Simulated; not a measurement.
# FeI2: the cost of one run

Method: DFT PBE+U, scalar-relativistic, plane waves, PAW.

The COD entry's cell or inner coordinates are ideal or old and differ from later refinements, so a difference from it is no clean test against experiment.

**1. The system as given**

Symmetry: P-3m1, No. 164, trigonal system. The conventional cell has a = 4.050 Å, b = 4.050 Å, c = 6.752 Å, α = 90.00°, β = 90.00°, γ = 120.00°. Fe (site symmetry -3m) is surrounded by 6 I at 2.88 Å. Around I (site symmetry 3m) lie 3 Fe at 2.88 Å.

As a file:

```xyz
6
Lattice="4.0501 0.0000 0.0000 0.0000 7.0150 0.0000 0.0000 0.0000 6.7521" Properties=species:S:1:pos:R:3 pbc="T T T"
Fe    0.0000    0.0000    0.0000
Fe    2.0251    3.5075    0.0000
I     0.0000    2.3383    1.6880
I     2.0251    5.8458    1.6880
I     0.0000    4.6767    5.0641
I     2.0251    1.1692    5.0641
```

The structure rests on an entry of the Crystallography Open Database; cell or positions may have been set otherwise for this series.

**2. Single point: FeI2, moments ++**

input.yaml reads:

```yaml
crystal:
  lattice:
    - [4.05012, 0.0, 0.0]
    - [0.0, 7.0150136168, 0.0]
    - [0.0, 0.0, 6.75214]
  atoms:
    - { symbol: Fe, position: [0.0, 0.0, 0.0], spin: 4.0 }
    - { symbol: Fe, position: [0.5, 0.5, 0.0], spin: 4.0 }
    - { symbol: I, position: [0.0, 0.3333333333, 0.25] }
    - { symbol: I, position: [0.5, 0.8333333333, 0.25] }
    - { symbol: I, position: [0.0, 0.6666666667, 0.75] }
    - { symbol: I, position: [0.5, 0.1666666667, 0.75] }
magnetization:
  spin_polarized: true
scf:
  occupations: { method: gaussian, width: 0.02 }
output:
  forces: true
  stress: true
  populations: true
  hubbard: { sites: [{ species: Fe, l: d }] }
  write_density: true
  write_potential: true
  elf: true
  volumetric_format: npy
hamiltonian:
  hubbard: { sites: [{ species: Fe, l: d, u_eff: 6.0 }] }
  xc: pbe
kpoints:
  mp_grid: { grid: [8, 5, 4] }
```

Run with:

```console
$ dft run input.yaml --threads 8 --pin off --max-ram 16384MiB --backend cpu --events-out ev --progress --plain --runs-dir out
```

**Question.** How long does this run take on 8 threads of Arm Neoverse V1, shared host, and how much memory does it need?

About 3.2 min, with a peak of 5.4 GiB.
